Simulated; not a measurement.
**Te3Pt2: one candidate of a structure search**

The task: take a trial cell of Te3Pt2 to zero force and stress.

Computed with an electronic-structure code (DFT PBE, scalar-relativistic, plane waves, PAW, unless a step's input says otherwise).

**1. The system as given**

The structure is orthorhombic, space group Cmmm (No. 65). Conventional cell: a = 7.480 Å, b = 9.657 Å, c = 4.121 Å, α = 90.00°, β = 90.00°, γ = 90.00°. Te (site symmetry m2m) is surrounded by 2 Pt at 2.02 Å. Around Te (site symmetry mmm) lie 4 Pt at 3.05 Å and 2 Te at 3.18 Å. Pt (site symmetry 2/m) is surrounded by 2 Te at 2.02 Å.

As a file:

```xyz
5
Lattice="3.7398 -4.8287 0.0000 3.7398 4.8287 0.0000 0.0000 0.0000 4.1205" Properties=species:S:1:pos:R:3 pbc="T T T"
Te    3.7398   -3.1837    0.0000
Te    3.7398    3.1837    0.0000
Te    3.7398    0.0000    0.0000
Pt    1.8699    2.4144    0.0000
Pt    1.8699   -2.4144    0.0000
```

Recipe of the guess: random cell by space group and Wyckoff sites (Cmmm, No. 65). The dimensions are guesses.

**2. The guess as it stands, on a coarse mesh**

Input file input.yaml:

```yaml
crystal:
  lattice:
    - [3.73978621, -4.8287248, 0.0]
    - [3.73978621, 4.8287248, 0.0]
    - [0.0, 0.0, 4.12054087]
  atoms:
    - { symbol: Te, position: [0.82965949, 0.17034051, 0.0] }
    - { symbol: Te, position: [0.17034051, 0.82965949, 0.0] }
    - { symbol: Te, position: [0.5, 0.5, 0.0] }
    - { symbol: Pt, position: [0.0, 0.5, 0.0] }
    - { symbol: Pt, position: [0.5, 0.0, 0.0] }
basis:
  ecutwfc: 420
kpoints:
  mp_grid: { grid: [4, 4, 4] }
hamiltonian:
  xc: pbe
scf:
  occupations: { method: gaussian, width: 0.1 }
  lower_state_search: "off"
output:
  forces: true
  stress: true
  eigenvalues: true
```

Launch:

```bash
$ dft run input.yaml --threads 1 --pin off --max-ram 2560MiB --backend cpu --events-out ev --progress --plain --runs-dir out
```

Standard output (excerpt; [...] marks lines left out):

```text
[...]
SCF converged after 8 iterations
Free energy (F): -45970.555042 eV
[...]
E sigma→0 (E₀):  -45970.542320 eV
Entropy (-TS):   -0.025444 eV (-5.089 meV/atom)
Fermi energy:    9.944374 eV
[...]
--- Forces (eV/Å), atoms counted from 1 ---
  atom   1  Te     0.00000000   -15.63357852     0.00000000
  atom   2  Te     0.00000000    15.63357852     0.00000000
  atom   3  Te     0.00000000     0.00000000     0.00000000
  atom   4  Pt     0.00000000     0.00000000     0.00000000
  atom   5  Pt     0.00000000     0.00000000     0.00000000
[...]
--- Stress (GPa, compression-positive) ---
      147.963002       0.000000       0.000000
        0.000000      22.786610       0.000000
        0.000000       0.000000      -0.851762
  P = ⅓ Tr σ = 56.6326 GPa (566.326 kbar)
--- Band table (eV; the first three rows and the last of 21) ---
[...]
```

Wall time 30 s (1 thread of Intel Xeon at 2.50GHz (Skylake/Cascade Lake), shared host); peak memory 0.47 GiB.

From the probe: pressure 56.6 GPa, largest force 15.63 eV/Å, gap on this mesh none (metal). A cheap, loose relaxation comes first.

**3. A loose first relaxation**

input.yaml, as its differences from that of step 2:

```diff
@@ -24 +24,6 @@
   eigenvalues: true
+relax:
+  adjacent_minimum: "off"
+  f_tol: 0.04
+  max_steps: 70
+  cell: { stress_tol: 0.4 }
```

Launch:

```bash
$ dft run input.yaml --threads 1 --pin off --max-ram 2560MiB --backend cpu --events-out ev --progress --plain --runs-dir out
```

Standard output:

```text
Warning: RAYON_NUM_THREADS=1 ignored (pool sized by the plan → 1); use --threads N
Engine: dft, x86_64-unknown-linux-gnu
Pseudopotentials: kind: paw
Pseudopotential: Te, paw, valence charge 16, recommended cutoff 420 eV (normal), Te.paw
Pseudopotential: Pt, paw, valence charge 18, recommended cutoff 420 eV (normal), Pt.paw
Functional definition: PBE
  parameter kappa = 0.804
  parameter beta = 0.06672455060314922
  exchange = pbe_x(kappa = kappa, mu = beta*pi^2/3)
  correlation = pbe_c(beta = beta)
Crystal: 5 atoms, lattice volume = 148.821 Å³
Basis set: ecut = 420 eV, 2921 PW (Γ), exchange–correlation on 90×90×60 points (8 copies of the dense FFT grid, shifted against one another)
Bands: 51, of which v1, the nominal top of the filled ones, is band 42 counted from 1 (41 counted from 0)
Symmetry: 8 space group operations
Space group: Cmmm (ITA 65), of the structure as read, at distance tolerance 5.3e-5 Å
k-points: 21 of 64
Non-local potential: Te, projectors of the file, l = 0: 2, l = 1: 2, l = 2: 2, l = 3: 2
Non-local potential: Pt, projectors of the file, l = 0: 3, l = 1: 2, l = 2: 2, l = 3: 1
PAW form: soft (Blöchl's): semilocal exchange-correlation on the pseudo side does not see the compensation charge
PAW one-centre angular grid: Te, 590 points (default); XC on 64 Gauss nodes
PAW one-centre angular grid: Pt, 590 points (default); XC on 64 Gauss nodes
Initial density: superposition of atomic densities (neutral atoms: chi_scale 0, normalization atom), corrected by the library's trained network
Initial wavefunctions: pseudopotential atomic-orbital guess
Functional: x = pbe(κ = 0.804, μ = 0.2195149727645171), c = pbe(β = 0.06672455060314922)
SCF iter   1: F=—  HF=-45970.571729 eV  |F-HF|=—  |Δ(HF+E_count)|=         —  Δρ=7.15e-3  dr2=1.17e-1  ethr=1.77e-3  ⟨swp⟩=6.8  Hψ=4559  notcnv=0  defer=15
preconditioner: auto → LDOS  [metal: Δε(μ)=0.098 eV  Ē_g=9.535 eV  σ=0.100 eV  W_gap=0.47  n_scr=34 (ndim 8)  ℏωp=18.8 eV  f_vac=0.146  D(μ)=4.82/eV (n_scr^D=34)  β→1.0]
SCF iter   2: F=—  HF=-45970.558938 eV  |F-HF|=—  |Δ(HF+E_count)|=   1.28e-2  Δρ=3.62e-3  dr2=1.60e-2  ethr=1.39e-4  ⟨swp⟩=2.7  Hψ=2048  notcnv=0  defer=64
SCF iter   3: F=—  HF=-45970.556207 eV  |F-HF|=—  |Δ(HF+E_count)|=   2.73e-3  Δρ=1.27e-3  dr2=4.82e-3  ethr=1.90e-5  ⟨swp⟩=2.0  Hψ=1722  notcnv=0  defer=64
SCF iter   4: F=—  HF=-45970.555408 eV  |F-HF|=—  |Δ(HF+E_count)|=   7.99e-4  Δρ=7.42e-4  dr2=1.17e-3  ethr=5.74e-6  ⟨swp⟩=2.0  Hψ=1722  notcnv=0  defer=64
SCF iter   5: F=—  HF=-45970.555064 eV  |F-HF|=—  |Δ(HF+E_count)|=   3.44e-4  Δρ=1.52e-4  dr2=6.53e-5  ethr=1.40e-6  ⟨swp⟩=2.0  Hψ=1721  notcnv=0  defer=64
SCF iter   6: F=—  HF=-45970.555042 eV  |F-HF|=—  |Δ(HF+E_count)|=   2.17e-5  Δρ=4.75e-5  dr2=5.03e-6  ethr=7.77e-8  ⟨swp⟩=2.0  Hψ=1239  notcnv=0  defer=64
SCF iter   7: F=—  HF=-45970.555042 eV  |F-HF|=—  |Δ(HF+E_count)|=   1.40e-8  Δρ=1.17e-5  dr2=3.36e-7  ethr=5.99e-9  ⟨swp⟩=2.0  Hψ=1410  notcnv=0  defer=64
SCF iter   8: F=-45970.555042 eV  HF=-45970.555042 eV  |F-HF|=2.93e-8  |Δ(HF+E_count)|=   9.84e-8  Δρ=3.85e-6  dr2=3.85e-8  ethr=1.19e-10  ⟨swp⟩=12.1  Hψ=5208  notcnv=0
SCF 1 converged in 8 iterations: F = -45970.555042 eV  dr2 = 3.85e-8
relax step   1: F+E_penalty+E_count = -45970.55504229 eV  Δ(F+E_penalty+E_count) = +0.000e0 eV  max|allowed force component| = 1.563e1 eV/Å  Δτ_max = 0.0000 Å  P = +56.633 GPa  Ω = 148.821 Å³  (8 SCF iters, dr2 threshold 1.00e-7 eV, accepted)
Crystal: 5 atoms, lattice volume = 157.184 Å³
Basis set: ecut = 420 eV, 3101 PW (Γ), exchange–correlation on 90×90×60 points (8 copies of the dense FFT grid, shifted against one another)
Initial density: handed on by an earlier stage of this run
Initial wavefunctions: those handed on with the density
iter 1 solved again at ethr=1.36e-4 eV; its pass at ethr=3.10e-3 eV (dr2=1.14e-1 eV) is discarded
SCF iter   1: F=—  HF=-45979.132936 eV  |F-HF|=—  |Δ(HF+E_count)|=         —  Δρ=9.17e-3  dr2=1.15e-1  ethr=1.36e-4  ⟨swp⟩=2.0  Hψ=5668  notcnv=0
preconditioner: auto → LDOS  [metal: Δε(μ)=0.078 eV  Ē_g=8.744 eV  σ=0.100 eV  W_gap=0.38  n_scr=34 (ndim 8)  ℏωp=18.3 eV  f_vac=0.141  D(μ)=4.41/eV (n_scr^D=34)  β→1.0]
SCF iter   2: F=—  HF=-45979.133370 eV  |F-HF|=—  |Δ(HF+E_count)|=   4.33e-4  Δρ=4.80e-3  dr2=3.93e-2  ethr=1.36e-4  ⟨swp⟩=2.6  Hψ=2111  notcnv=0
SCF iter   3: F=—  HF=-45979.120671 eV  |F-HF|=—  |Δ(HF+E_count)|=   1.27e-2  Δρ=1.77e-3  dr2=8.61e-3  ethr=4.67e-5  ⟨swp⟩=2.0  Hψ=1970  notcnv=0  defer=9
SCF iter   4: F=—  HF=-45979.118652 eV  |F-HF|=—  |Δ(HF+E_count)|=   2.02e-3  Δρ=6.73e-4  dr2=1.14e-3  ethr=1.02e-5  ⟨swp⟩=2.0  Hψ=1726  notcnv=0  defer=9
SCF iter   5: F=—  HF=-45979.118437 eV  |F-HF|=—  |Δ(HF+E_count)|=   2.15e-4  Δρ=1.28e-4  dr2=4.38e-5  ethr=1.36e-6  ⟨swp⟩=2.0  Hψ=1373  notcnv=0  defer=9
SCF iter   6: F=—  HF=-45979.118432 eV  |F-HF|=—  |Δ(HF+E_count)|=   5.02e-6  Δρ=2.89e-5  dr2=1.59e-6  ethr=5.21e-8  ⟨swp⟩=2.0  Hψ=1756  notcnv=0  defer=9
SCF iter   7: F=-45979.118433 eV  HF=-45979.118432 eV  |F-HF|=2.11e-8  |Δ(HF+E_count)|=   3.01e-7  Δρ=8.05e-6  dr2=1.30e-7  ethr=5.95e-10  ⟨swp⟩=9.1  Hψ=5046  notcnv=0
SCF 2 converged in 7 iterations: F = -45979.118433 eV  dr2 = 1.30e-7
relax step   2: F+E_penalty+E_count = -45979.11843250 eV  Δ(F+E_penalty+E_count) = -8.563e0 eV  max|allowed force component| = 8.219e0 eV/Å  Δτ_max = 0.1552 Å  P = +25.293 GPa  Ω = 157.184 Å³  energy of the carried Pulay correction = -3.027e-3 eV  (7 SCF iters, dr2 threshold 5.00e-7 eV, accepted)
Crystal: 5 atoms, lattice volume = 160.971 Å³
Basis set: ecut = 420 eV, 3169 PW (Γ), exchange–correlation on 90×90×60 points (8 copies of the dense FFT grid, shifted against one another)
iter 1 solved again at ethr=9.86e-5 eV; its pass at ethr=3.10e-3 eV (dr2=8.29e-2 eV) is discarded
SCF iter   1: F=—  HF=-45982.274908 eV  |F-HF|=—  |Δ(HF+E_count)|=         —  Δρ=9.23e-3  dr2=8.65e-2  ethr=9.86e-5  ⟨swp⟩=2.0  Hψ=5647  notcnv=0
preconditioner: auto → LDOS  [metal: Δε(μ)=0.071 eV  Ē_g=8.399 eV  σ=0.100 eV  W_gap=0.34  n_scr=38 (ndim 8)  ℏωp=18.0 eV  f_vac=0.132  D(μ)=3.95/eV (n_scr^D=30)  β→1.0]
SCF iter   2: F=—  HF=-45982.277840 eV  |F-HF|=—  |Δ(HF+E_count)|=   2.93e-3  Δρ=5.48e-3  dr2=5.71e-2  ethr=9.86e-5  ⟨swp⟩=2.8  Hψ=2127  notcnv=0
SCF iter   3: F=—  HF=-45982.259861 eV  |F-HF|=—  |Δ(HF+E_count)|=   1.80e-2  Δρ=1.41e-3  dr2=4.79e-3  ethr=6.79e-5  ⟨swp⟩=2.0  Hψ=1943  notcnv=0  defer=2
SCF iter   4: F=—  HF=-45982.258729 eV  |F-HF|=—  |Δ(HF+E_count)|=   1.13e-3  Δρ=4.51e-4  dr2=4.90e-4  ethr=5.70e-6  ⟨swp⟩=2.0  Hψ=1813  notcnv=0  defer=2
SCF iter   5: F=—  HF=-45982.258682 eV  |F-HF|=—  |Δ(HF+E_count)|=   4.70e-5  Δρ=1.40e-4  dr2=8.22e-5  ethr=5.83e-7  ⟨swp⟩=1.6  Hψ=1104  notcnv=0  defer=2
SCF iter   6: F=—  HF=-45982.258671 eV  |F-HF|=—  |Δ(HF+E_count)|=   1.07e-5  Δρ=4.16e-5  dr2=3.31e-6  ethr=9.78e-8  ⟨swp⟩=2.0  Hψ=1279  notcnv=0  defer=2
SCF iter   7: F=-45982.258670 eV  HF=-45982.258671 eV  |F-HF|=3.01e-7  |Δ(HF+E_count)|=   7.14e-7  Δρ=1.30e-5  dr2=4.39e-7  ethr=5.95e-10  ⟨swp⟩=8.7  Hψ=5055  notcnv=0
SCF 3 converged in 7 iterations: F = -45982.258670 eV  dr2 = 4.39e-7
relax step   3: F+E_penalty+E_count = -45982.25867048 eV  Δ(F+E_penalty+E_count) = -3.140e0 eV  max|allowed force component| = 2.525e0 eV/Å  Δτ_max = 0.1944 Å  P = +11.424 GPa  Ω = 160.971 Å³  energy of the carried Pulay correction = -4.344e-3 eV  (7 SCF iters, dr2 threshold 5.00e-7 eV, accepted)
[... from here on, the SCF cycles and remarks between the steps are left out ...]
relax step   4: F+E_penalty+E_count = -45983.24011790 eV  Δ(F+E_penalty+E_count) = -9.814e-1 eV  max|allowed force component| = 1.190e0 eV/Å  Δτ_max = 0.0138 Å  P = +3.657 GPa  Ω = 165.014 Å³  energy of the carried Pulay correction = -5.716e-3 eV  (7 SCF iters, dr2 threshold 5.00e-7 eV, accepted)
relax step   5: F+E_penalty+E_count = -45983.67797570 eV  Δ(F+E_penalty+E_count) = -4.379e-1 eV  max|allowed force component| = 2.604e-1 eV/Å  Δτ_max = 0.0009 Å  P = +0.291 GPa  Ω = 160.600 Å³  energy of the carried Pulay correction = -4.217e-3 eV  (7 SCF iters, dr2 threshold 5.00e-7 eV, accepted)
relax step   6: F+E_penalty+E_count = -45983.97719556 eV  Δ(F+E_penalty+E_count) = -2.992e-1 eV  max|allowed force component| = 7.484e-2 eV/Å  Δτ_max = 0.0634 Å  P = -1.345 GPa  Ω = 154.777 Å³  energy of the carried Pulay correction = -2.173e-3 eV  (6 SCF iters, dr2 threshold 5.00e-7 eV, accepted)
relax step   7: F+E_penalty+E_count = -45984.26325789 eV  Δ(F+E_penalty+E_count) = -2.861e-1 eV  max|allowed force component| = 2.771e-1 eV/Å  Δτ_max = 0.0149 Å  P = -1.033 GPa  Ω = 146.991 Å³  energy of the carried Pulay correction = +6.850e-4 eV  (7 SCF iters, dr2 threshold 5.00e-7 eV, accepted)
relax step   8: F+E_penalty+E_count = -45984.51403762 eV  Δ(F+E_penalty+E_count) = -2.508e-1 eV  max|allowed force component| = 1.979e-2 eV/Å  Δτ_max = 0.0213 Å  P = +0.061 GPa  Ω = 139.713 Å³  energy of the carried Pulay correction = +3.496e-3 eV  (7 SCF iters, dr2 threshold 5.00e-7 eV, accepted)
relax step   9: F+E_penalty+E_count = -45984.55378076 eV  Δ(F+E_penalty+E_count) = -3.974e-2 eV  max|allowed force component| = 5.516e-2 eV/Å  Δτ_max = 0.0115 Å  P = -0.071 GPa  Ω = 139.947 Å³  energy of the carried Pulay correction = +3.404e-3 eV  (6 SCF iters, dr2 threshold 5.00e-7 eV, accepted)
relax step  10: F+E_penalty+E_count = -45984.55564986 eV  Δ(F+E_penalty+E_count) = -1.869e-3 eV  max|allowed force component| = 4.492e-2 eV/Å  Δτ_max = 0.0116 Å  P = +0.070 GPa  Ω = 139.609 Å³  energy of the carried Pulay correction = +3.537e-3 eV  (5 SCF iters, dr2 threshold 5.00e-7 eV, accepted)
relax step  11: F+E_penalty+E_count = -45984.55574767 eV  Δ(F+E_penalty+E_count) = -9.780e-5 eV  max|allowed force component| = 1.341e-3 eV/Å  Δτ_max = 0.0047 Å  P = -0.059 GPa  Ω = 139.826 Å³  energy of the carried Pulay correction = +3.451e-3 eV  (5 SCF iters, dr2 threshold 1.26e-7 eV, accepted)
relax step  12: F+E_penalty+E_count = -45984.62808535 eV  Δ(F+E_penalty+E_count) = -7.234e-2 eV  max|allowed force component| = 7.203e-3 eV/Å  Δτ_max = 0.0000 Å  P = +0.805 GPa  Ω = 139.826 Å³  stress off target by 2.27e0 GPa  SCF on the basis re-selected at this cell (its energy is not comparable with the rows above)  (7 SCF iters)
relax step  13: F+E_penalty+E_count = -45984.64395964 eV  Δ(F+E_penalty+E_count) = -1.587e-2 eV  max|allowed force component| = 3.698e-2 eV/Å  Δτ_max = 0.0281 Å  P = +0.407 GPa  Ω = 139.455 Å³  energy of the carried Pulay correction = +1.781e-6 eV  (6 SCF iters, dr2 threshold 5.00e-7 eV, accepted)
relax step  14: F+E_penalty+E_count = -45984.64492407 eV  Δ(F+E_penalty+E_count) = -9.644e-4 eV  max|allowed force component| = 1.601e-2 eV/Å  Δτ_max = 0.0021 Å  P = -0.126 GPa  Ω = 140.600 Å³  energy of the carried Pulay correction = -2.452e-4 eV  (5 SCF iters, dr2 threshold 5.00e-7 eV, accepted)
iter 1 solved again at ethr=2.71e-7 eV; its pass at ethr=3.10e-3 eV (dr2=2.28e-4 eV) is discarded
SCF iter   1: F=—  HF=-45984.644837 eV  |F-HF|=—  |Δ(HF+E_count)|=         —  Δρ=1.13e-4  dr2=7.88e-7  ethr=2.71e-7  ⟨swp⟩=3.8  Hψ=7006  notcnv=0
preconditioner: auto → LDOS  [metal: Δε(μ)=0.064 eV  Ē_g=8.022 eV  σ=0.100 eV  W_gap=0.32  n_scr=38 (ndim 8)  ℏωp=19.3 eV  f_vac=0.067  D(μ)=4.92/eV (n_scr^D=38)  β→1.0]
SCF iter   2: F=—  HF=-45984.645166 eV  |F-HF|=—  |Δ(HF+E_count)|=   3.28e-4  Δρ=1.31e-5  dr2=2.70e-7  ethr=9.39e-10  ⟨swp⟩=2.2  Hψ=1957  notcnv=0
SCF iter   3: F=—  HF=-45984.645165 eV  |F-HF|=—  |Δ(HF+E_count)|=   4.46e-7  Δρ=6.40e-6  dr2=5.94e-8  ethr=3.22e-10  ⟨swp⟩=2.1  Hψ=1769  notcnv=0
SCF iter   4: F=—  HF=-45984.645166 eV  |F-HF|=—  |Δ(HF+E_count)|=   3.35e-7  Δρ=1.77e-6  dr2=5.05e-9  ethr=7.07e-11  ⟨swp⟩=2.0  Hψ=1716  notcnv=0
SCF iter   5: F=-45984.645166 eV  HF=-45984.645166 eV  |F-HF|=1.09e-10  |Δ(HF+E_count)|=   2.62e-8  Δρ=5.52e-7  dr2=7.36e-10  ethr=3.81e-12  ⟨swp⟩=6.8  Hψ=3949  notcnv=0
SCF 15 converged in 5 iterations: F = -45984.645166 eV  dr2 = 7.36e-10
relax step  15: F+E_penalty+E_count = -45984.64516559 eV  Δ(F+E_penalty+E_count) = -2.415e-4 eV  max|allowed force component| = 1.611e-2 eV/Å  Δτ_max = 0.0000 Å  P = -0.128 GPa  Ω = 140.600 Å³  stress off target by 1.83e-1 GPa  SCF on the basis re-selected at this cell (its energy is not comparable with the rows above)  (5 SCF iters)
basis re-selected at this cell: Δ(F+E_penalty+E_count) = -2.415e-4 eV, ΔP = -0.002 GPa vs the last step (what re-selecting the basis moved, of the pressure what is left beyond the Pulay correction that the steps carried, after the strain that the cell walked since its last selection, with what the two solves' SCF thresholds leave and, on support functions, any second-order correction that the steps lacked; it is no measure of the basis error at this ecutwfc). This SCF's stress stands 1.83e-1 GPa from its target on what of the cell is left free (relax.cell.stress_tol is 4.00e-1 GPa) and its largest allowed force component is 1.61e-2 eV/Å (relax.f_tol is 4.00e-2 eV/Å): within both
SCF converged after 5 iterations
Free energy (F): -45984.645166 eV
Harris-Foulkes:  -45984.645166 eV  (|F-HF|=1.09e-10)
Internal energy: -45984.620581 eV  (E = F + TS)
E sigma→0 (E₀):  -45984.632873 eV
Entropy (-TS):   -0.024584 eV (-4.917 meV/atom)
Fermi energy:    10.789478 eV
--- Per-component energies (eV) ---
  E_band       = -1387.724383
  E_kinetic    = 1817.058390
  E_local      = -8687.452396  (includes V_loc(G=0)·N_el)
  E_nonlocal   = -528.600725
  E_hartree    = 4322.658880
  E_xc         = -893.905738
  E_vxc        = -914.449741  (∫ρ·V_xc dr)
  E_paw        = -32896.807025  (= ΣΔE_a)
  E_vpaw       = -1719.596449  (= ΣTr[D̂ρ^β])
  E_aug_tail   = -0.000217  (compensation charges beyond the density's cutoff)
  E_ewald      = -9117.571751
  E_smearing   = -0.024584  (= −TS)
  E_closure    = 0.000000  (closes the sum)
  Σ components = -45984.645166   (vs F -45984.645166, Δ=0.00e0)
--- Forces (eV/Å), atoms counted from 1 ---
  atom   1  Te     0.00000000     0.01610949     0.00000000
  atom   2  Te     0.00000000    -0.01610949    -0.00000000
  atom   3  Te     0.00000000     0.00000000     0.00000000
  atom   4  Pt     0.00000000     0.00000000     0.00000000
  atom   5  Pt     0.00000000     0.00000000     0.00000000
  max |Σ_I F_I| component: 4.04e-28 eV/Å
--- Stress (GPa, compression-positive) ---
       -0.182821       0.000000      -0.000000
        0.000000      -0.137969      -0.000000
       -0.000000      -0.000000      -0.062141
  P = ⅓ Tr σ = -0.1276 GPa (-1.276 kbar)
--- Band table (eV; the first three rows and the last of 21) ---
  k-point 0: bands = ["-87.0302", "-87.0302", "-41.6436", "-41.6420", "-41.1637", "-41.1636", "-41.0142", "-41.0141", "-26.8682", "-26.8054", "-26.7979", "-26.7799", "-26.7749", "-26.7628", "-26.7620", "-26.7272", "-26.7064", "-26.7037", "-25.9236", "-25.9049", "-25.8321", "-25.8128", "-25.7742", "-3.0737", "-1.2308", "-0.6028", "4.1801", "4.7479", "6.5469", "6.9211", "6.9450", "7.2186", "8.0980", "8.2419", "8.2576", "8.5060", "8.8189", "8.8302", "8.9194", "9.6037", "9.6053", "11.8462", "12.0458", "12.9037", "14.9165", "15.0768", "15.3470", "16.5724", "16.7515", "17.7842", "19.3900"]
  k-point 1: bands = ["-87.0291", "-87.0291", "-41.6407", "-41.6391", "-41.1993", "-41.1992", "-41.0113", "-41.0112", "-26.8462", "-26.8108", "-26.7865", "-26.7787", "-26.7676", "-26.7618", "-26.7389", "-26.7195", "-26.7189", "-26.7160", "-25.9195", "-25.9038", "-25.8442", "-25.7862", "-25.7721", "-2.3131", "-0.4330", "0.2061", "4.6524", "5.2862", "6.9949", "7.2106", "7.3559", "7.8356", "8.2158", "8.2948", "8.3044", "8.4574", "8.6495", "8.9908", "9.0619", "9.0745", "9.3128", "9.4608", "10.3063", "11.0776", "12.5085", "12.8014", "16.3161", "16.9744", "17.2620", "18.0280", "18.1760"]
  k-point 2: bands = ["-87.0281", "-87.0281", "-41.6377", "-41.6361", "-41.2346", "-41.2346", "-41.0084", "-41.0083", "-26.8320", "-26.8237", "-26.7980", "-26.7776", "-26.7608", "-26.7447", "-26.7313", "-26.7281", "-26.7079", "-26.6967", "-25.9168", "-25.9028", "-25.8562", "-25.7982", "-25.7300", "-1.1641", "0.8970", "1.5068", "4.8861", "5.0986", "5.1011", "5.9602", "6.9049", "7.3199", "8.2059", "8.2277", "8.3442", "8.3743", "8.5893", "9.1596", "9.1645", "9.3698", "9.3716", "10.2178", "11.1740", "11.9172", "12.5226", "13.5609", "13.6734", "14.8981", "15.7787", "16.1372", "16.2533"]
  k-point 20: bands = ["-87.0281", "-87.0281", "-41.6377", "-41.6361", "-41.2347", "-41.2346", "-41.0084", "-41.0083", "-26.8306", "-26.8239", "-26.7979", "-26.7849", "-26.7534", "-26.7463", "-26.7305", "-26.7289", "-26.7058", "-26.6986", "-25.9168", "-25.9028", "-25.8562", "-25.7982", "-25.7299", "-0.5507", "-0.0594", "1.5487", "4.3961", "4.8059", "5.9662", "6.6091", "7.2129", "7.3584", "7.6600", "8.1109", "8.3074", "8.3206", "8.5649", "8.6565", "8.7213", "9.4041", "9.8359", "11.2312", "11.2856", "11.8440", "12.6253", "13.8474", "14.2691", "15.5727", "15.8508", "16.4890", "16.8084"]
--- Relaxed structure (13 steps of the walk, 13 accepted, 2 SCFs on fresh bases) ---
  F+E_penalty+E_count = -45984.64516559 eV   max|allowed force component| = 1.611e-2 eV/Å   (the final SCF, on the basis selected at the relaxed cell)
  cell:  # Å, volume = 140.6001 Å³
    - [4.623147405481128, -4.9314095729293435, 0.0]
    - [4.623147405481128, 4.9314095729293435, 0.0]
    - [0.0, 0.0, 3.083520240961906]
  atoms:
    - { symbol: Te, position: [0.8528074472007595, 0.14719255279924048, 0.0] }
    - { symbol: Te, position: [0.14719255279924048, 0.8528074472007595, 0.0] }
    - { symbol: Te, position: [0.49999999999999994, 0.49999999999999994, 0.0] }
    - { symbol: Pt, position: [2.7755575615628914e-17, 0.4999999999999999, 0.0] }
    - { symbol: Pt, position: [0.4999999999999999, 2.7755575615628914e-17, 0.0] }
```

It took 6.2 min on 1 thread of Intel Xeon at 2.50GHz (Skylake/Cascade Lake), shared host; peak memory 0.5 GiB.

The steps of the relaxation:

```csv
step,energy from step 1 (eV/cell),largest force component (eV/Å),pressure (GPa),volume (Å³)
1,0.0000,15.6336,56.63,148.82
2,-8.5634,8.2190,25.29,157.18
3,-11.7036,2.5248,11.42,160.97
4,-12.6851,1.1898,3.66,165.01
5,-13.1229,0.2604,0.29,160.60
6,-13.4222,0.0748,-1.34,154.78
7,-13.7082,0.2771,-1.03,146.99
8,-13.9590,0.0198,0.06,139.71
9,-13.9987,0.0552,-0.07,139.95
10,-14.0006,0.0449,0.07,139.61
11,-14.0007,0.0013,-0.06,139.83
12,-14.0730,0.0072,0.80,139.83
13,-14.0889,0.0370,0.41,139.46
14,-14.0899,0.0160,-0.13,140.60
15,-14.0901,0.0161,-0.13,140.60
```

Step 1 is the start. Steps 12, 15 each repeat the geometry before them on a plane-wave basis chosen anew, so the energy can jump there without any move.

Lengths and angles in the start's conventional setting:

|  | before | after | change |
| --- | --- | --- | --- |
| a (Å) | 7.480 | 9.246 | +23.6 % |
| b (Å) | 9.657 | 9.863 | +2.1 % |
| c (Å) | 4.121 | 3.084 | -25.2 % |
| volume (Å³/atom) | 29.76 | 28.12 | -5.5 % |
| shortest distance (Å) | 2.022 | 2.524 | +24.8 % |
| space group (0.01 Å) | Cmmm | Cmmm | same |

Forces and stress were held to the start's 8 operations: a distortion of lower symmetry was not tested.

(Part 1 of 3 ends here.)
